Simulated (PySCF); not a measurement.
# CH₁₀N₂SSi₂: a tour of settings

Which settings matter for CH₁₀N₂SSi₂ (`CS[Si@H](N)N[SiH3]`)?

Programs: PySCF 2.14.0, with density-fitted response routines of our own. Each step states its level of theory. These are calculated values for one molecule in the gas phase, unless marked as measured. Atoms are numbered from 0 throughout.

## Step 1: The molecule as given

16 atoms, charge 0, multiplicity 1; geometry from: GFN2-xTB.

Bonds of the start (Å): C0–S1 1.82, S1–Si2 2.15, Si2–N3 1.72, Si2–N4 1.73, N4–Si5 1.73, C0–H6 1.09, C0–H7 1.09, C0–H8 1.08, Si2–H9 1.45, N3–H10 1.01, N3–H11 1.01, N4–H12 1.01, Si5–H13 1.46, Si5–H14 1.47, Si5–H15 1.46.

## Step 2: Nuclear shieldings: PBE0/pcSseg-1

What the job is given:

```
{"job": {"kind": "nmr", "xc": "PBE0", "basis": "pcSseg-1"}, "charge": 0, "multiplicity": 1}
C      2.105249    -0.891853    -0.061418
S      1.484096     0.096198    -1.459115
Si    -0.163665     1.086087    -0.491016
N      0.534442     2.208066     0.615783
N     -1.084979     0.011585     0.496355
Si    -2.036259    -1.345320    -0.008479
H      2.416320    -0.230276     0.740571
H      1.320593    -1.560609     0.279367
H      2.952112    -1.462968    -0.426502
H     -0.990967     1.568279    -1.586435
H      1.308562     2.762088     0.285164
H     -0.083315     2.779957     1.168916
H     -0.892975     0.081561     1.481899
H     -3.020924    -0.861027    -0.973412
H     -1.211133    -2.387850    -0.628903
H     -2.644754    -1.844976     1.224685
```

Method: GIAO PBE0/pcSseg-1 NMR shielding, non-relativistic, gas phase.

Command:

```
> OMP_NUM_THREADS=1 python probes_run.py task.json out
```

This one command runs all jobs of the session in turn.

Standard output:

```text
coarse grid: 14288 points
cycle   1  E = -1130.1786400186  dE =  3.801e-01  |g| = 5.867e-01  |ddm| = 3.586e+00
cycle   2  E = -1130.1263800777  dE =  5.226e-02  |g| = 7.707e-01  |ddm| = 1.142e+00
cycle   3  E = -1130.2523069201  dE = -1.259e-01  |g| = 7.459e-02  |ddm| = 7.024e-01
cycle   4  E = -1130.2536079467  dE = -1.301e-03  |g| = 2.903e-02  |ddm| = 1.210e-01
cycle   5  E = -1130.2538000677  dE = -1.921e-04  |g| = 7.101e-03  |ddm| = 3.796e-02
cycle   6  E = -1130.2538099110  dE = -9.843e-06  |g| = 2.895e-03  |ddm| = 8.987e-03
final grid: 122512 points
cycle   7  E = -1130.2837090396  dE = -1.708e-05  |g| = 1.091e-02  |ddm| = 2.536e-02
cycle   8  E = -1130.2836839640  dE =  2.508e-05  |g| = 1.517e-02  |ddm| = 2.132e-02
cycle   9  E = -1130.2837349373  dE = -5.097e-05  |g| = 6.390e-04  |ddm| = 1.282e-02
cycle  10  E = -1130.2837350213  dE = -8.398e-08  |g| = 1.749e-04  |ddm| = 7.434e-04
cycle  11  E = -1130.2837350274  dE = -6.133e-09  |g| = 6.227e-05  |ddm| = 1.941e-04
cycle  12  E = -1130.2837350284  dE = -9.431e-10  |g| = 1.617e-05  |ddm| = 7.530e-05
converged SCF energy = -1130.2837350284

GIAO shielding tensors (ppm)
atom      isotropic    diamagn.    paramagn.     s11        s22        s33       span
  0 C      175.786     252.282     -76.496    167.948    168.778    190.632     22.684
  1 S      656.805    1059.706    -402.901    581.028    598.603    790.783    209.755
  2 Si     361.652     880.340    -518.687    310.502    370.669    403.787     93.285
  3 N      241.974     317.326     -75.351    194.661    262.202    269.061     74.400
  4 N      254.528     327.913     -73.386    217.918    268.397    277.268     59.350
  5 Si     410.217     879.764    -469.546    364.569    399.217    466.867    102.298
  6 H       29.427      31.567      -2.140     23.404     28.163     36.715     13.311
  7 H       29.478      32.973      -3.495     23.262     29.216     35.958     12.697
  8 H       29.794      29.774       0.020     24.043     26.806     38.532     14.489
  9 H       26.143      29.865      -3.722     23.004     23.358     32.066      9.062
 10 H       31.281      30.576       0.704     23.691     27.817     42.334     18.643
 11 H       31.218      30.678       0.540     23.462     27.369     42.821     19.359
 12 H       31.556      35.261      -3.705     23.509     29.161     41.999     18.490
 13 H       26.977      28.904      -1.927     23.139     25.166     32.627      9.487
 14 H       26.958      29.660      -2.702     22.346     26.601     31.926      9.579
 15 H       27.086      28.804      -1.717     23.547     25.051     32.661      9.114
```

Run time: 12 s. Hardware: 1 thread of AMD EPYC 9R45, shared host; peak memory 0.8 GiB.

Shifts follow as δ = σ(reference) − σ, with reference shieldings (ppm) from runs at the same level and on the same kind of geometry: 1H TMS 31.72, 13C TMS 186.9, 29Si TMS 349.2, 15N NH3 267.7, 33S CS2 504. The references are single molecules in the gas phase, so shifts against H2O, NH3, PH3, H3PO4 or CFCl3 are not on the usual liquid scales and can be off by tens of ppm. Atoms listed in one row are averaged.

```
        atoms                              environment  σ (ppm)  δ (ppm)  δ scaled to CDCl3
           C0                methyl carbon bonded to S    175.8     11.1                4.5
           H9   hydrogen on a silicon bonded to 2 N, S    26.14     5.57                  –
H13, H14, H15        hydrogen on a silicon bonded to N    27.01     4.71                  –
   H6, H7, H8  hydrogen on a methyl carbon bonded to S    29.57     2.15               2.13
     H10, H11      hydrogen on a nitrogen bonded to Si    31.25     0.47                  –
          H12    hydrogen on a nitrogen bonded to 2 Si    31.56     0.16                  –
           S1                   sulfur bonded to C, Si      657     -153                  –
          Si2              silicon bonded to 2 N, S, H    361.7    -12.5                  –
          Si5                 silicon bonded to N, 3 H    410.2    -61.1                  –
           N3               nitrogen bonded to Si, 2 H    242.0     25.8                  –
           N4               nitrogen bonded to 2 Si, H    254.5     13.2                  –
```

The scaled column applies a straight-line fit of computed shieldings to shifts measured in CDCl3, with any fitted terms for Cl, Br or S neighbours (root-mean-square error 0.16 ppm for H, 1.9 ppm for C).

Charges from the same density, by scheme (e):

```
atoms  Mulliken    IAO  Hirshfeld  ESP fit
   C0     -0.39  -0.49      -0.12    -0.27
   S1     -0.34  -0.22      -0.12    -0.32
  Si2      0.93   1.05       0.39     0.65
   N3     -0.64  -0.85      -0.32    -0.93
   N4     -0.84  -0.95      -0.33    -0.69
  Si5      0.63   0.75       0.35     0.42
```

Mayer bond orders: C0–S1 0.99, S1–Si2 0.96, Si2–N3 1.02, Si2–N4 0.95, N4–Si5 0.95.

## Step 3: Ultraviolet spectrum: PBE0/def2-SVPD

The job, as its differences from that of step 2:

```diff
@@ -1,2 +1,2 @@
-{"job": {"kind": "nmr", "xc": "PBE0", "basis": "pcSseg-1"}, "charge": 0, "multiplicity": 1}
+{"job": {"kind": "uv", "xc": "PBE0", "basis": "def2-SVPD", "nstates": 6, "ntriplets": 2}, "charge": 0, "multiplicity": 1}
 C      2.105249    -0.891853    -0.061418
```

Level: TDDFT PBE0/def2-SVPD, vertical, gas phase, core orbitals frozen in the response.

Standard output:

```text
coarse grid: 14288 points
cycle   1  E = -1129.7537308959  dE =  3.389e-01  |g| = 5.597e-01  |ddm| = 5.392e+00
cycle   2  E = -1129.6960234881  dE =  5.771e-02  |g| = 7.545e-01  |ddm| = 1.960e+00
cycle   3  E = -1129.8239650582  dE = -1.279e-01  |g| = 7.463e-02  |ddm| = 1.083e+00
cycle   4  E = -1129.8253680883  dE = -1.403e-03  |g| = 2.789e-02  |ddm| = 1.708e-01
cycle   5  E = -1129.8255834962  dE = -2.154e-04  |g| = 7.243e-03  |ddm| = 5.784e-02
cycle   6  E = -1129.8255954576  dE = -1.196e-05  |g| = 2.423e-03  |ddm| = 1.458e-02
cycle   7  E = -1129.8255968001  dE = -1.342e-06  |g| = 5.620e-04  |ddm| = 4.681e-03
final grid: 122512 points
cycle   8  E = -1129.9430298313  dE = -2.451e-05  |g| = 8.811e-03  |ddm| = 8.813e-02
cycle   9  E = -1129.9430103156  dE =  1.952e-05  |g| = 1.260e-02  |ddm| = 2.827e-02
cycle  10  E = -1129.9430479941  dE = -3.768e-05  |g| = 7.557e-04  |ddm| = 1.638e-02
cycle  11  E = -1129.9430481406  dE = -1.465e-07  |g| = 1.957e-04  |ddm| = 1.495e-03
cycle  12  E = -1129.9430481486  dE = -7.968e-09  |g| = 8.417e-05  |ddm| = 4.352e-04
cycle  13  E = -1129.9430481505  dE = -1.915e-09  |g| = 1.481e-05  |ddm| = 1.870e-04
cycle  14  E = -1129.9430481505  dE = -5.525e-11  |g| = 5.990e-06  |ddm| = 3.824e-05
converged SCF energy = -1129.9430481505

Static polarisability (au): isotropic 100.594, principal 91.890 101.413 108.480

Singlet excitations
state   eV       nm        f      main configurations
  1   5.5547    223.2   0.00488   H->L 0.84, H->L+2 0.10
  2   6.0948    203.4   0.02506   H->L+2 0.35, H-1->L 0.31, H->L+1 0.19
  3   6.1907    200.3   0.00885   H->L+1 0.64, H-1->L 0.33
  4   6.2547    198.2   0.04899   H->L+2 0.46, H-1->L 0.28, H->L+1 0.11
  5   6.5206    190.1   0.02157   H->L+4 0.48, H->L+3 0.40
  6   6.6982    185.1   0.01386   H-1->L+1 0.52, H-2->L 0.24

Triplet excitations (Tamm-Dancoff, eV): 5.1678 5.7555
```

Wall time 15 s (1 thread of AMD EPYC 9R45, shared host); peak memory 0.84 GiB.

The orbitals next to the gap, with their largest atomic shares:

```
orbital     eV                        atoms
 HOMO−3  -8.73    S1 41 %, N4 12 %, C0 11 %
 HOMO−2  -7.82   N3 62 %, Si2 11 %, H11 6 %
 HOMO−1  -7.43    N4 41 %, S1 22 %, Si5 9 %
   HOMO  -6.71    S1 70 %, C0 10 %, Si2 6 %
   LUMO   0.01  Si5 19 %, S1 14 %, Si2 12 %
 LUMO+1   0.45  Si2 20 %, S1 13 %, Si5 12 %
 LUMO+2   0.69  S1 35 %, Si2 13 %, Si5 10 %
```

With each of the 6 states as a Gaussian band of 0.4 eV half-width at 1/e, the curve within the window shown has maxima at 197 nm (ε 3,900) L/(mol cm). Beyond the last state computed it falls off for lack of states. The curve at chosen wavelengths:

```json
{"nm": "177", "ε (L/mol/cm)": "605"}
{"nm": "180", "ε (L/mol/cm)": "1051"}
{"nm": "183", "ε (L/mol/cm)": "1621"}
{"nm": "186", "ε (L/mol/cm)": "2269"}
{"nm": "189", "ε (L/mol/cm)": "2921"}
{"nm": "192", "ε (L/mol/cm)": "3480"}
{"nm": "195", "ε (L/mol/cm)": "3844"}
{"nm": "197", "ε (L/mol/cm)": "3937"}
{"nm": "200", "ε (L/mol/cm)": "3829"}
{"nm": "203", "ε (L/mol/cm)": "3457"}
{"nm": "206", "ε (L/mol/cm)": "2907"}
{"nm": "209", "ε (L/mol/cm)": "2294"}
{"nm": "212", "ε (L/mol/cm)": "1716"}
{"nm": "215", "ε (L/mol/cm)": "1235"}
{"nm": "218", "ε (L/mol/cm)": "871"}
{"nm": "221", "ε (L/mol/cm)": "612"}
{"nm": "224", "ε (L/mol/cm)": "437"}
{"nm": "227", "ε (L/mol/cm)": "318"}
{"nm": "230", "ε (L/mol/cm)": "234"}
{"nm": "232", "ε (L/mol/cm)": "192"}
{"nm": "235", "ε (L/mol/cm)": "141"}
{"nm": "238", "ε (L/mol/cm)": "102"}
{"nm": "241", "ε (L/mol/cm)": "72"}
{"nm": "244", "ε (L/mol/cm)": "50"}
{"nm": "247", "ε (L/mol/cm)": "33"}
{"nm": "250", "ε (L/mol/cm)": "21"}
```

Ground-state properties from the same run:

```
           property  computed
  dipole moment (D)      2.46
polarisability (Å³)     14.91
 HOMO–LUMO gap (eV)      6.72
      −ε(HOMO) (eV)      6.71
```

(Continued in part 2 of 3.)
